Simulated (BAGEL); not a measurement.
# C2HBCl2 (BCl2(CCH)) at HF/6-31G(d) (density fitting with qzvpp-jkfit, spherical functions)

What is the vertical singlet–triplet gap of C2HBCl2 (BCl2(CCH)) at HF/6-31G* (density fitting with qzvpp-jkfit, spherical functions)? 

Program for the calculation: BAGEL 1.2.2.

26 further runs of the same task are left out: 26 set aside as unsound or not needed.

## Step 1: The system as given

C2HBCl2 has 6 atoms, charge 0, and is taken as a singlet. SMILES: `C#CB(Cl)Cl`. Geometry: relaxed at GFN2-xTB.

Bond lengths: B1–Cl2 1.719 Å, B1–Cl3 1.721 Å, B1–C4 1.510 Å, C4–C5 1.205 Å, C5–H6 1.052 Å. Angles: Cl2–B1–Cl3 119.8°, Cl2–B1–C4 120.1°, Cl3–B1–C4 120.1°, B1–C4–C5 179.8°, C4–C5–H6 179.6°.

## Step 2: A single-point energy at HF/6-31G(d) (density fitting with qzvpp-jkfit, spherical functions)

Input file input.json:

```json
{ "bagel": [

{
  "title": "molecule",
  "basis": "6-31gs.json",
  "df_basis": "qzvpp-jkfit",
  "angstrom": true,
  "geometry": [
    { "atom": "B", "xyz": [    0.523340,    0.903900,    0.004700 ] },
    { "atom": "Cl", "xyz": [    2.241910,    0.906120,    0.056480 ] },
    { "atom": "Cl", "xyz": [   -0.333400,    2.396080,   -0.039790 ] },
    { "atom": "C", "xyz": [   -0.233300,   -0.403220,   -0.002570 ] },
    { "atom": "C", "xyz": [   -0.833730,   -1.447470,   -0.006960 ] },
    { "atom": "H", "xyz": [   -1.364810,   -2.355420,   -0.011860 ] }
  ]
},
{ "title": "hf" },
{ "title": "print", "file": "orbitals.molden", "orbitals": true }

]}
```

The basis set 6-31G* is read from a file made from the Basis Set Exchange's data (not shown).

Command:

```
BAGEL_NUM_THREADS=1 BAGEL input.json > input.out
```

Log:

```text
* using 1 threads per process

  ===============================================================
  ===============================================================

  *** Geometry ***

  { "atom" : "B", "xyz" : [      0.988969,      1.708123,      0.008882 ] },
  { "atom" : "Cl", "xyz" : [      4.236596,      1.712319,      0.106732 ] },
  { "atom" : "Cl", "xyz" : [     -0.630035,      4.527935,     -0.075192 ] },
  { "atom" : "C", "xyz" : [     -0.440873,     -0.761975,     -0.004857 ] },
  { "atom" : "C", "xyz" : [     -1.575521,     -2.735322,     -0.013152 ] },
  { "atom" : "H", "xyz" : [     -2.579117,     -4.451099,     -0.022412 ] },

  Number of auxiliary basis functions:      499

  Since a DF basis is specified, we compute 2- and 3-index integrals:
    o Being stored without compression. Storage requirement is 0.026 GB

  Number of basis functions:       80
  Number of electrons      :       52

    * METHOD: MOLECULE                             0.28

  *** RHF ***

  === Nuclear Repulsion ===
   211.0698193171

      * DIIS with orbital gradients will be used.

  === RHF iteration (6-31gs.json) ===
      0      -1019.91067906          0.01157869           0.08
      1      -1019.98343872          0.00422015           0.07
      2      -1019.99154115          0.00124284           0.07
      3      -1019.99249698          0.00029267           0.08
      4      -1019.99254564          0.00013044           0.08
      5      -1019.99255987          0.00006300           0.08
      6      -1019.99256587          0.00003522           0.08
      7      -1019.99256872          0.00001388           0.07
      8      -1019.99256917          0.00000447           0.07
      9      -1019.99256920          0.00000187           0.07
     10      -1019.99256920          0.00000061           0.07
     11      -1019.99256920          0.00000028           0.07
     12      -1019.99256920          0.00000008           0.08
     13      -1019.99256920          0.00000003           0.08
     14      -1019.99256920          0.00000001           0.08
    * SCF iteration converged.

    * Permanent dipole moment:
           (    0.403121,     0.701066,     0.003116) a.u.

    * METHOD: HF                                   1.32

    * METHOD: PRINT                                0.02

  ===============================================================
```

Run time: 1.8 s. Hardware: 1 thread of Arm Neoverse V1, shared host; peak memory 0.12 GiB.

## Step 3: The triplet

Input file job.json:

```json
{ "bagel": [

{
  "title": "molecule",
  "basis": "6-31gs.json",
  "df_basis": "qzvpp-jkfit",
  "angstrom": true,
  "geometry": [
    { "atom": "B", "xyz": [    0.523340,    0.903900,    0.004700 ] },
    { "atom": "Cl", "xyz": [    2.241910,    0.906120,    0.056480 ] },
    { "atom": "Cl", "xyz": [   -0.333400,    2.396080,   -0.039790 ] },
    { "atom": "C", "xyz": [   -0.233300,   -0.403220,   -0.002570 ] },
    { "atom": "C", "xyz": [   -0.833730,   -1.447470,   -0.006960 ] },
    { "atom": "H", "xyz": [   -1.364810,   -2.355420,   -0.011860 ] }
  ]
},
{
  "title": "uhf",
  "nopen": 2
},
{
  "title": "print",
  "file": "orbitals.molden",
  "orbitals": true
}

]}
```

The basis set 6-31G* is read from a file made from the Basis Set Exchange's data (not shown).

Command:

```
BAGEL_NUM_THREADS=1 BAGEL job.json > job.out
```

Log:

```text
* using 1 threads per process

  ===============================================================
  ===============================================================

  *** Geometry ***

  { "atom" : "B", "xyz" : [      0.988969,      1.708123,      0.008882 ] },
  { "atom" : "Cl", "xyz" : [      4.236596,      1.712319,      0.106732 ] },
  { "atom" : "Cl", "xyz" : [     -0.630035,      4.527935,     -0.075192 ] },
  { "atom" : "C", "xyz" : [     -0.440873,     -0.761975,     -0.004857 ] },
  { "atom" : "C", "xyz" : [     -1.575521,     -2.735322,     -0.013152 ] },
  { "atom" : "H", "xyz" : [     -2.579117,     -4.451099,     -0.022412 ] },

  Number of auxiliary basis functions:      499

  Since a DF basis is specified, we compute 2- and 3-index integrals:
    o Being stored without compression. Storage requirement is 0.026 GB

  Number of basis functions:       80
  Number of electrons      :       52

    * METHOD: MOLECULE                             0.27

  *** Open-shell HF ***

  === Nuclear Repulsion ===
   211.0698193171

      * DIIS with orbital gradients will be used.

  === UHF iteration (6-31gs.json) ===
      0      -1019.76144209          0.01793148           0.16
      1      -1019.83412997          0.00585935           0.15
      2      -1019.84358635          0.00190265           0.15
      3      -1019.84566103          0.00096366           0.16
      4      -1019.84635286          0.00039720           0.15
      5      -1019.84665284          0.00027976           0.16
      6      -1019.84678324          0.00019881           0.16
      7      -1019.84687186          0.00012774           0.17
      8      -1019.84691185          0.00004373           0.16
      9      -1019.84691377          0.00002332           0.16
     10      -1019.84691482          0.00001635           0.16
     11      -1019.84691527          0.00000590           0.16
     12      -1019.84691534          0.00000346           0.16
     13      -1019.84691538          0.00000243           0.15
     14      -1019.84691541          0.00000151           0.15
     15      -1019.84691542          0.00000083           0.16
     16      -1019.84691542          0.00000048           0.16
     17      -1019.84691542          0.00000023           0.16
     18      -1019.84691542          0.00000005           0.15
     19      -1019.84691542          0.00000003           0.16
     20      -1019.84691542          0.00000002           0.16
     21      -1019.84691542          0.00000002           0.16
     22      -1019.84691542          0.00000002           0.17
     23      -1019.84691542          0.00000002           0.16
     24      -1019.84691542          0.00000002           0.16
     25      -1019.84691542          0.00000002           0.15
     26      -1019.84691542          0.00000002           0.15
     27      -1019.84691542          0.00000001           0.15
     28      -1019.84691542          0.00000000           0.15
    * SCF iteration converged.

    * S^2 (UHF) is 2.0392

    * Permanent dipole moment:
           (    1.054638,     1.830099,     0.009272) a.u.

    * METHOD: UHF                                  4.75

    * METHOD: PRINT                                0.02

  ===============================================================
```

Run time: 5.4 s. Hardware: 1 thread of Arm Neoverse V1, shared host; peak memory 0.12 GiB.

## Step 4: Results

Level: HF/6-31G* (density fitting with qzvpp-jkfit, spherical functions).

| quantity | value |
| --- | --- |
| singlet: total energy | -1019.99257 Eh |
| singlet: dipole moment | 2.06 D |
| singlet: HOMO energy | -11.29 eV |
| singlet: LUMO energy | 1.60 eV |
| singlet: HOMO–LUMO gap | 12.88 eV |
| triplet: total energy | -1019.84692 Eh |
| triplet: dipole moment | 5.37 D |
| triplet: ⟨S²⟩ | 2.039 |
| vertical energy of the triplet above the singlet | 3.963 eV |

In words: At this shape the triplet lies 3.96 eV (91 kcal/mol) above the singlet.
